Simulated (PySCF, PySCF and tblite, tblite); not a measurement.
# C4H10AsB: a scan of pyramidal angle, part 2 of 4

PySCF and tblite. Atoms count from 0. The steps go on from the part before.

### 9 Shieldings, coordinate held at -37.4: BP86/pcSseg-1

Job settings and geometry (Å):

```
{"job": {"kind": "nmr", "xc": "BP86", "basis": "pcSseg-1", "every": 1, "pop": false}, "charge": 0, "multiplicity": 1}
B      2.437750     1.005826     0.647095
As     1.578535    -0.035913    -0.717030
C     -0.310477    -0.564802    -0.209870
C     -0.835342    -1.608167    -1.188449
C     -1.115863     0.682574    -0.235677
C     -1.513231     1.346660     0.836851
H      1.833016     1.853319     1.189375
H      3.606577     1.008992     0.750039
H      2.264553    -1.371166    -0.842199
H     -0.300319    -0.977570     0.805674
H     -0.205182    -2.498329    -1.168946
H     -0.836818    -1.211058    -2.203849
H     -1.853402    -1.898789    -0.928902
H     -1.360512     1.051696    -1.226071
H     -1.289790     0.996706     1.832446
H     -2.087303     2.255509     0.767324
```

What it wrote:

```text
coarse grid: 57952 points
cycle   1  E = -2419.0202528097  dE = -5.063e-01  |g| = 1.003e+00  |ddm| = 3.596e+00
cycle   2  E = -2418.8850570604  dE =  1.352e-01  |g| = 1.149e+00  |ddm| = 1.415e+00
cycle   3  E = -2419.1020921376  dE = -2.170e-01  |g| = 2.843e-01  |ddm| = 1.273e+00
cycle   4  E = -2419.1249327726  dE = -2.284e-02  |g| = 1.177e-01  |ddm| = 5.127e-01
cycle   5  E = -2419.1296735338  dE = -4.741e-03  |g| = 5.113e-02  |ddm| = 1.837e-01
cycle   6  E = -2419.1303565382  dE = -6.830e-04  |g| = 1.703e-02  |ddm| = 6.060e-02
cycle   7  E = -2419.1304275327  dE = -7.099e-05  |g| = 4.667e-03  |ddm| = 1.672e-02
cycle   8  E = -2419.1304318252  dE = -4.293e-06  |g| = 2.171e-03  |ddm| = 6.066e-03
final grid: 122840 points
cycle   9  E = -2419.1303772905  dE =  5.872e-06  |g| = 4.731e-03  |ddm| = 7.747e-03
cycle  10  E = -2419.1303474234  dE =  2.987e-05  |g| = 1.057e-02  |ddm| = 1.640e-02
cycle  11  E = -2419.1303846808  dE = -3.726e-05  |g| = 5.565e-04  |ddm| = 1.167e-02
cycle  12  E = -2419.1303846885  dE = -7.688e-09  |g| = 9.559e-05  |ddm| = 6.299e-04
cycle  13  E = -2419.1303846914  dE = -2.896e-09  |g| = 2.586e-05  |ddm| = 1.156e-04
cycle  14  E = -2419.1303846915  dE = -1.583e-10  |g| = 7.638e-06  |ddm| = 3.170e-05
converged SCF energy = -2419.1303846915

GIAO shielding tensors (ppm)
atom      isotropic    diamagn.    paramagn.     s11        s22        s33       span
  0 B       14.481     195.139    -180.658    -94.099     -4.789    142.332    236.431
  1 As    1278.955    2878.562   -1599.607    988.743   1288.049   1560.072    571.329
  2 C      132.944     247.585    -114.640    108.224    142.233    148.375     40.152
  3 C      157.715     246.880     -89.164    142.941    150.175    180.030     37.089
  4 C       34.987     257.183    -222.196    -77.183     44.318    137.826    215.009
  5 C       60.617     254.389    -193.772    -44.716     73.764    152.804    197.519
  6 H       23.161      30.848      -7.686     13.177     26.780     29.527     16.350
  7 H       22.978      29.309      -6.331     13.900     27.175     27.858     13.958
  8 H       26.301      30.271      -3.971     19.526     23.165     36.211     16.685
  9 H       27.753      33.636      -5.883     24.278     26.697     32.284      8.006
 10 H       30.238      30.037       0.201     25.420     28.881     36.414     10.994
 11 H       30.147      30.303      -0.156     26.931     28.678     34.831      7.899
 12 H       30.117      29.140       0.977     25.742     27.435     37.174     11.431
 13 H       25.563      32.623      -7.060     22.730     25.034     28.926      6.196
 14 H       26.198      32.746      -6.548     22.154     25.758     30.683      8.529
 15 H       26.184      29.562      -3.378     23.137     25.336     30.078      6.941
```

Wall time 36 s (1 thread of Arm Neoverse V1, shared host); peak memory 0.77 GiB.

This run: HOMO -5.93 eV, LUMO -2.63 eV; dipole 1.69 D.

### 10 Shieldings, coordinate held at 49.2: BP86/pcSseg-1

Job settings and geometry (Å):

```
{"job": {"kind": "nmr", "xc": "BP86", "basis": "pcSseg-1", "every": 1, "pop": false}, "charge": 0, "multiplicity": 1}
B      2.205564     1.013091     0.035811
As     1.527540    -0.702409     0.732859
C     -0.419097    -0.702103     0.080868
C     -0.520320    -1.373595    -1.281526
C     -0.937967     0.686682     0.063406
C     -1.630907     1.240265     1.045139
H      1.633212     2.016295     0.233776
H      3.274299     1.082980    -0.440083
H      2.050058    -1.528342    -0.415589
H     -0.984060    -1.284695     0.816768
H     -0.143429    -2.396090    -1.233121
H      0.058838    -0.827370    -2.027080
H     -1.559086    -1.408609    -1.612067
H     -0.699915     1.261925    -0.823982
H     -1.886565     0.688074     1.935738
H     -1.977616     2.258466     0.998282
```

What it wrote:

```text
coarse grid: 57952 points
cycle   1  E = -2419.0224177921  dE = -5.452e-01  |g| = 9.901e-01  |ddm| = 3.584e+00
cycle   2  E = -2418.8935366052  dE =  1.289e-01  |g| = 1.128e+00  |ddm| = 1.371e+00
cycle   3  E = -2419.1014955076  dE = -2.080e-01  |g| = 2.863e-01  |ddm| = 1.227e+00
cycle   4  E = -2419.1248448136  dE = -2.335e-02  |g| = 1.002e-01  |ddm| = 4.602e-01
cycle   5  E = -2419.1273966451  dE = -2.552e-03  |g| = 4.236e-02  |ddm| = 1.158e-01
cycle   6  E = -2419.1278570166  dE = -4.604e-04  |g| = 1.397e-02  |ddm| = 4.954e-02
cycle   7  E = -2419.1279091770  dE = -5.216e-05  |g| = 2.863e-03  |ddm| = 1.314e-02
cycle   8  E = -2419.1279109900  dE = -1.813e-06  |g| = 5.665e-04  |ddm| = 3.313e-03
final grid: 122840 points
cycle   9  E = -2419.1278721477  dE =  2.791e-07  |g| = 1.088e-03  |ddm| = 2.992e-03
cycle  10  E = -2419.1278704987  dE =  1.649e-06  |g| = 2.428e-03  |ddm| = 4.286e-03
cycle  11  E = -2419.1278725715  dE = -2.073e-06  |g| = 1.882e-04  |ddm| = 2.979e-03
cycle  12  E = -2419.1278725806  dE = -9.082e-09  |g| = 5.749e-05  |ddm| = 2.319e-04
cycle  13  E = -2419.1278725816  dE = -9.441e-10  |g| = 1.308e-05  |ddm| = 6.110e-05
converged SCF energy = -2419.1278725816

GIAO shielding tensors (ppm)
atom      isotropic    diamagn.    paramagn.     s11        s22        s33       span
  0 B       -9.607     194.214    -203.821   -139.420    -28.588    139.186    278.606
  1 As    1284.039    2878.067   -1594.028   1054.540   1174.573   1623.005    568.464
  2 C      127.832     247.891    -120.060    104.082    133.105    146.308     42.226
  3 C      150.929     247.171     -96.241    130.628    145.718    176.442     45.814
  4 C       28.382     257.188    -228.806    -83.844     35.665    133.326    217.169
  5 C       66.515     253.441    -186.926    -35.982     82.807    152.721    188.703
  6 H       21.653      30.436      -8.783      8.819     26.925     29.215     20.395
  7 H       21.439      29.613      -8.174      9.510     26.725     28.083     18.573
  8 H       27.152      30.577      -3.425     19.969     25.317     36.170     16.201
  9 H       28.048      32.836      -4.788     25.979     26.482     31.682      5.703
 10 H       30.126      30.065       0.061     25.990     28.635     35.753      9.764
 11 H       30.583      31.248      -0.665     27.033     29.820     34.895      7.862
 12 H       30.250      29.291       0.960     25.718     27.267     37.766     12.048
 13 H       25.693      33.698      -8.005     22.464     25.895     28.720      6.257
 14 H       26.263      31.782      -5.519     22.967     25.354     30.466      7.499
 15 H       26.354      29.918      -3.564     23.585     25.408     30.068      6.483
```

It took 34 s on 1 thread of Arm Neoverse V1, shared host; peak memory 0.77 GiB.

This run: HOMO -6.05 eV, LUMO -2.83 eV; dipole 1.26 D.

### 11 Shieldings, coordinate held at 19.3: BP86/pcSseg-1

Job settings and geometry (Å):

```
{"job": {"kind": "nmr", "xc": "BP86", "basis": "pcSseg-1", "every": 1, "pop": false}, "charge": 0, "multiplicity": 1}
B      2.473533     1.175344     0.108951
As     1.550861    -0.438071     0.236454
C     -0.429057    -0.689569    -0.022632
C     -0.707947    -1.446793    -1.314695
C     -1.030700     0.668256    -0.019731
C     -1.652544     1.208916     1.014988
H      1.883453     2.163452     0.339882
H      3.646651     1.162840     0.097314
H      2.157521    -1.714151    -0.252351
H     -0.801825    -1.261828     0.832839
H     -0.216627    -2.420784    -1.300381
H     -0.338094    -0.888185    -2.176141
H     -1.779253    -1.605444    -1.441690
H     -0.911242     1.231357    -0.939374
H     -1.790694     0.666079     1.937122
H     -2.061797     2.204326     0.979184
```

What it wrote:

```text
coarse grid: 57952 points
cycle   1  E = -2418.9946171178  dE = -4.312e-01  |g| = 1.042e+00  |ddm| = 3.596e+00
cycle   2  E = -2418.7962326025  dE =  1.984e-01  |g| = 1.263e+00  |ddm| = 1.646e+00
cycle   3  E = -2419.0827698637  dE = -2.865e-01  |g| = 3.333e-01  |ddm| = 1.499e+00
cycle   4  E = -2419.1156407443  dE = -3.287e-02  |g| = 1.477e-01  |ddm| = 5.929e-01
cycle   5  E = -2419.1233390211  dE = -7.698e-03  |g| = 5.723e-02  |ddm| = 2.225e-01
cycle   6  E = -2419.1242082603  dE = -8.692e-04  |g| = 1.906e-02  |ddm| = 6.906e-02
cycle   7  E = -2419.1242952360  dE = -8.698e-05  |g| = 7.759e-03  |ddm| = 2.089e-02
cycle   8  E = -2419.1243102931  dE = -1.506e-05  |g| = 2.869e-03  |ddm| = 8.784e-03
cycle   9  E = -2419.1243124092  dE = -2.116e-06  |g| = 3.233e-04  |ddm| = 2.505e-03
final grid: 122840 points
cycle  10  E = -2419.1242998235  dE = -1.482e-08  |g| = 5.605e-04  |ddm| = 3.398e-03
cycle  11  E = -2419.1242996722  dE =  1.513e-07  |g| = 1.127e-03  |ddm| = 1.312e-03
cycle  12  E = -2419.1242999155  dE = -2.434e-07  |g| = 2.284e-04  |ddm| = 1.009e-03
cycle  13  E = -2419.1242999296  dE = -1.410e-08  |g| = 2.507e-05  |ddm| = 2.100e-04
cycle  14  E = -2419.1242999298  dE = -1.373e-10  |g| = 8.950e-06  |ddm| = 2.987e-05
converged SCF energy = -2419.1242999298

GIAO shielding tensors (ppm)
atom      isotropic    diamagn.    paramagn.     s11        s22        s33       span
  0 B       48.481     197.537    -149.056    -32.989     35.116    143.316    176.305
  1 As    1167.081    2880.582   -1713.502    850.353   1170.332   1480.556    630.203
  2 C      126.925     248.869    -121.944    109.644    128.129    143.002     33.358
  3 C      155.541     247.252     -91.711    140.360    148.145    178.117     37.757
  4 C       36.419     257.578    -221.159    -77.469     48.566    138.160    215.630
  5 C       61.419     253.943    -192.524    -44.360     75.515    153.102    197.462
  6 H       24.990      31.447      -6.457     18.231     26.428     30.310     12.079
  7 H       24.883      29.094      -4.211     18.845     26.910     28.894     10.049
  8 H       25.657      30.538      -4.881     19.134     22.132     35.704     16.569
  9 H       27.911      33.220      -5.308     25.021     26.635     32.077      7.056
 10 H       30.098      30.095       0.003     25.646     28.680     35.969     10.324
 11 H       30.118      30.643      -0.525     26.688     29.015     34.650      7.962
 12 H       30.090      29.110       0.980     25.725     27.164     37.382     11.656
 13 H       25.565      33.547      -7.982     22.481     25.573     28.642      6.160
 14 H       26.189      32.061      -5.872     22.421     25.500     30.645      8.224
 15 H       26.284      29.943      -3.659     23.181     25.468     30.202      7.021
```

It took 35 s on 1 thread of Arm Neoverse V1, shared host; peak memory 0.77 GiB.

This run: HOMO -5.66 eV, LUMO -2.02 eV; dipole 2.34 D.

### 12 Shieldings, coordinate held at -19.3: BP86/pcSseg-1

Job settings and geometry (Å):

```
{"job": {"kind": "nmr", "xc": "BP86", "basis": "pcSseg-1", "every": 1, "pop": false}, "charge": 0, "multiplicity": 1}
B      2.546102     1.144312     0.466609
As     1.605574    -0.258300    -0.321925
C     -0.358981    -0.632921    -0.118190
C     -0.827084    -1.531466    -1.256594
C     -1.045680     0.684967    -0.127167
C     -1.637013     1.233212     0.920482
H      1.961175     2.132285     0.711623
H      3.718851     1.137195     0.424465
H      2.223594    -1.610429    -0.477951
H     -0.533404    -1.132309     0.842956
H     -0.266989    -2.467372    -1.259905
H     -0.678094    -1.039240    -2.218276
H     -1.886549    -1.763205    -1.147242
H     -1.029390     1.206247    -1.079404
H     -1.679175     0.730309     1.873950
H     -2.114680     2.197060     0.868474
```

What it wrote:

```text
coarse grid: 57952 points
cycle   1  E = -2418.9954162616  dE = -4.327e-01  |g| = 1.040e+00  |ddm| = 3.600e+00
cycle   2  E = -2418.8027333918  dE =  1.927e-01  |g| = 1.255e+00  |ddm| = 1.632e+00
cycle   3  E = -2419.0825502804  dE = -2.798e-01  |g| = 3.370e-01  |ddm| = 1.485e+00
cycle   4  E = -2419.1144120487  dE = -3.186e-02  |g| = 1.641e-01  |ddm| = 5.997e-01
cycle   5  E = -2419.1232642561  dE = -8.852e-03  |g| = 6.146e-02  |ddm| = 2.309e-01
cycle   6  E = -2419.1242333968  dE = -9.691e-04  |g| = 2.082e-02  |ddm| = 7.362e-02
cycle   7  E = -2419.1243464372  dE = -1.130e-04  |g| = 6.757e-03  |ddm| = 2.215e-02
cycle   8  E = -2419.1243575160  dE = -1.108e-05  |g| = 2.781e-03  |ddm| = 8.431e-03
cycle   9  E = -2419.1243597125  dE = -2.196e-06  |g| = 3.054e-04  |ddm| = 2.561e-03
final grid: 122840 points
cycle  10  E = -2419.1243539656  dE = -1.005e-07  |g| = 4.952e-04  |ddm| = 3.002e-03
cycle  11  E = -2419.1243537516  dE =  2.140e-07  |g| = 9.316e-04  |ddm| = 1.195e-03
cycle  12  E = -2419.1243539656  dE = -2.140e-07  |g| = 1.983e-04  |ddm| = 9.029e-04
cycle  13  E = -2419.1243539774  dE = -1.172e-08  |g| = 2.948e-05  |ddm| = 2.116e-04
cycle  14  E = -2419.1243539776  dE = -2.206e-10  |g| = 8.208e-06  |ddm| = 3.485e-05
converged SCF energy = -2419.1243539776

GIAO shielding tensors (ppm)
atom      isotropic    diamagn.    paramagn.     s11        s22        s33       span
  0 B       46.283     197.048    -150.765    -35.748     32.493    142.104    177.852
  1 As    1197.545    2880.565   -1683.020    853.983   1214.556   1524.096    670.113
  2 C      128.436     247.994    -119.558    109.582    133.220    142.506     32.924
  3 C      157.551     247.440     -89.889    142.241    150.978    179.434     37.193
  4 C       36.075     257.386    -221.312    -77.507     46.783    138.948    216.455
  5 C       60.780     254.262    -193.482    -45.100     74.600    152.840    197.940
  6 H       24.924      31.327      -6.404     18.101     26.408     30.263     12.162
  7 H       24.827      29.040      -4.213     18.581     26.881     29.017     10.437
  8 H       25.737      30.517      -4.780     19.290     22.051     35.870     16.581
  9 H       27.725      33.262      -5.537     24.366     26.644     32.165      7.799
 10 H       30.162      30.141       0.021     25.472     28.774     36.239     10.768
 11 H       30.140      30.474      -0.334     26.861     28.733     34.825      7.964
 12 H       30.156      29.184       0.972     25.828     27.444     37.196     11.368
 13 H       25.563      33.127      -7.564     22.515     25.325     28.849      6.334
 14 H       26.188      32.392      -6.204     22.306     25.690     30.567      8.261
 15 H       26.248      29.830      -3.582     23.112     25.455     30.177      7.066
```

Run time: 35 s. Hardware: 1 thread of Arm Neoverse V1, shared host; peak memory 0.77 GiB.

Key values: HOMO -5.67 eV, LUMO -2.08 eV; dipole 2.31 D.

### 13 Shieldings, coordinate held at -49.8: BP86/pcSseg-1

Job settings and geometry (Å):

```
{"job": {"kind": "nmr", "xc": "BP86", "basis": "pcSseg-1", "every": 1, "pop": false}, "charge": 0, "multiplicity": 1}
B      2.323649     0.933902     0.610326
As     1.596983     0.053968    -0.998105
C     -0.230856    -0.494494    -0.272833
C     -0.811320    -1.601919    -1.146208
C     -1.094177     0.712225    -0.267299
C     -1.472884     1.366865     0.817834
H      1.657609     1.673808     1.228674
H      3.450194     0.826304     0.913294
H      2.243959    -1.289474    -0.748130
H     -0.097474    -0.860475     0.750229
H     -0.131624    -2.454549    -1.182345
H     -0.962925    -1.243044    -2.164448
H     -1.769168    -1.939860    -0.750218
H     -1.406404     1.058453    -1.247335
H     -1.188676     1.037218     1.804848
H     -2.088617     2.249406     0.768654
```

What it wrote:

```text
coarse grid: 57952 points
cycle   1  E = -2419.0253213787  dE = -5.487e-01  |g| = 9.884e-01  |ddm| = 3.598e+00
cycle   2  E = -2418.8994406130  dE =  1.259e-01  |g| = 1.120e+00  |ddm| = 1.362e+00
cycle   3  E = -2419.1056257970  dE = -2.062e-01  |g| = 2.791e-01  |ddm| = 1.224e+00
cycle   4  E = -2419.1277191989  dE = -2.209e-02  |g| = 9.179e-02  |ddm| = 4.511e-01
cycle   5  E = -2419.1298842296  dE = -2.165e-03  |g| = 3.140e-02  |ddm| = 1.006e-01
cycle   6  E = -2419.1301015431  dE = -2.173e-04  |g| = 1.384e-02  |ddm| = 4.215e-02
cycle   7  E = -2419.1301552833  dE = -5.374e-05  |g| = 3.084e-03  |ddm| = 1.472e-02
cycle   8  E = -2419.1301576782  dE = -2.395e-06  |g| = 3.712e-04  |ddm| = 3.312e-03
final grid: 122840 points
cycle   9  E = -2419.1301554992  dE = -7.327e-08  |g| = 4.444e-04  |ddm| = 2.876e-03
cycle  10  E = -2419.1301554546  dE =  4.465e-08  |g| = 7.184e-04  |ddm| = 1.309e-03
cycle  11  E = -2419.1301555479  dE = -9.326e-08  |g| = 1.031e-04  |ddm| = 7.809e-04
cycle  12  E = -2419.1301555510  dE = -3.095e-09  |g| = 3.004e-05  |ddm| = 1.416e-04
cycle  13  E = -2419.1301555512  dE = -2.178e-10  |g| = 8.758e-06  |ddm| = 3.136e-05
converged SCF energy = -2419.1301555512

GIAO shielding tensors (ppm)
atom      isotropic    diamagn.    paramagn.     s11        s22        s33       span
  0 B      -10.915     194.500    -205.414   -137.999    -31.510    136.766    274.765
  1 As    1386.745    2877.707   -1490.963   1137.477   1383.210   1639.548    502.071
  2 C      135.422     247.257    -111.835    106.477    141.241    158.548     52.071
  3 C      156.493     246.470     -89.977    140.971    148.921    179.588     38.617
  4 C       33.555     256.850    -223.295    -78.914     42.350    137.230    216.144
  5 C       61.473     254.384    -192.911    -42.440     75.246    151.615    194.055
  6 H       21.818      30.706      -8.888      9.198     26.922     29.333     20.135
  7 H       21.460      29.700      -8.240      9.865     26.811     27.704     17.839
  8 H       27.215      30.312      -3.097     19.903     24.507     37.233     17.330
  9 H       28.195      34.146      -5.951     24.746     27.047     32.792      8.046
 10 H       30.357      30.077       0.280     25.398     29.177     36.495     11.096
 11 H       30.138      30.147      -0.009     27.037     28.552     34.825      7.788
 12 H       30.127      29.257       0.870     25.654     27.456     37.271     11.617
 13 H       25.481      32.414      -6.933     22.679     24.698     29.066      6.387
 14 H       26.245      32.765      -6.520     22.299     25.773     30.662      8.363
 15 H       26.191      29.429      -3.238     23.225     25.211     30.135      6.911
```

Run time: 34 s. Hardware: 1 thread of Arm Neoverse V1, shared host; peak memory 0.77 GiB.

In short: HOMO -6.18 eV, LUMO -2.83 eV; dipole 1.13 D.

(Continued in part 3 of 4.)
